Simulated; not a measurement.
# NaSbF6: the cost of one run

Computed with an electronic-structure code (DFT PBE, scalar-relativistic, plane waves, PAW, unless a step's input says otherwise).

## 1. The structure to begin with

The structure is cubic, space group Fm-3m (No. 225). The conventional cell has a = 8.198 Å, b = 8.198 Å, c = 8.198 Å, α = 90.00°, β = 90.00°, γ = 90.00°. Na (site symmetry m-3m) has 6 F at 2.25 Å as nearest neighbours. Sb (site symmetry m-3m) has 6 F at 1.85 Å as nearest neighbours. F (site symmetry 4mm) has 1 Sb at 1.85 Å and 1 Na at 2.25 Å as nearest neighbours.

As a file:

```
Na Sb F
1.0
     0.00000    4.09900    4.09900
     4.09900    0.00000    4.09900
     4.09900    4.09900    0.00000
Na Sb F
1 1 6
Direct
  0.50000 0.50000 0.50000
  0.00000 0.00000 0.00000
  0.77400 0.22600 0.22600
  0.22600 0.77400 0.22600
  0.22600 0.77400 0.77400
  0.77400 0.22600 0.77400
  0.22600 0.22600 0.77400
  0.77400 0.77400 0.22600
```

Source of the structure: the Crystallography Open Database.

## 2. Quick check of gap, pressure and forces

Input file input.yaml:

```yaml
crystal:
  lattice:
    - [0.0, 4.099, 4.099]
    - [4.099, 0.0, 4.099]
    - [4.099, 4.099, 0.0]
  atoms:
    - { symbol: Na, position: [0.5, 0.5, 0.5] }
    - { symbol: Sb, position: [0.0, 0.0, 0.0] }
    - { symbol: F, position: [0.774, 0.226, 0.226] }
    - { symbol: F, position: [0.226, 0.774, 0.226] }
    - { symbol: F, position: [0.226, 0.774, 0.774] }
    - { symbol: F, position: [0.774, 0.226, 0.774] }
    - { symbol: F, position: [0.226, 0.226, 0.774] }
    - { symbol: F, position: [0.774, 0.774, 0.226] }
basis:
  ecutwfc: 420
kpoints:
  mp_grid: { grid: [4, 4, 4] }
hamiltonian:
  xc: pbe
scf:
  occupations: { method: gaussian, width: 0.1 }
output:
  forces: true
  stress: true
  eigenvalues: true
```

Command:

```console
$ dft run input.yaml --threads 4 --pin off --max-ram 5120MiB --backend cpu --events-out ev --progress --plain --runs-dir out
```

**Question.** How long does this run take on 4 threads of an Arm CPU, shared host, and how much memory does it need?

About 1.6 s, with a peak of 0.48 GiB.
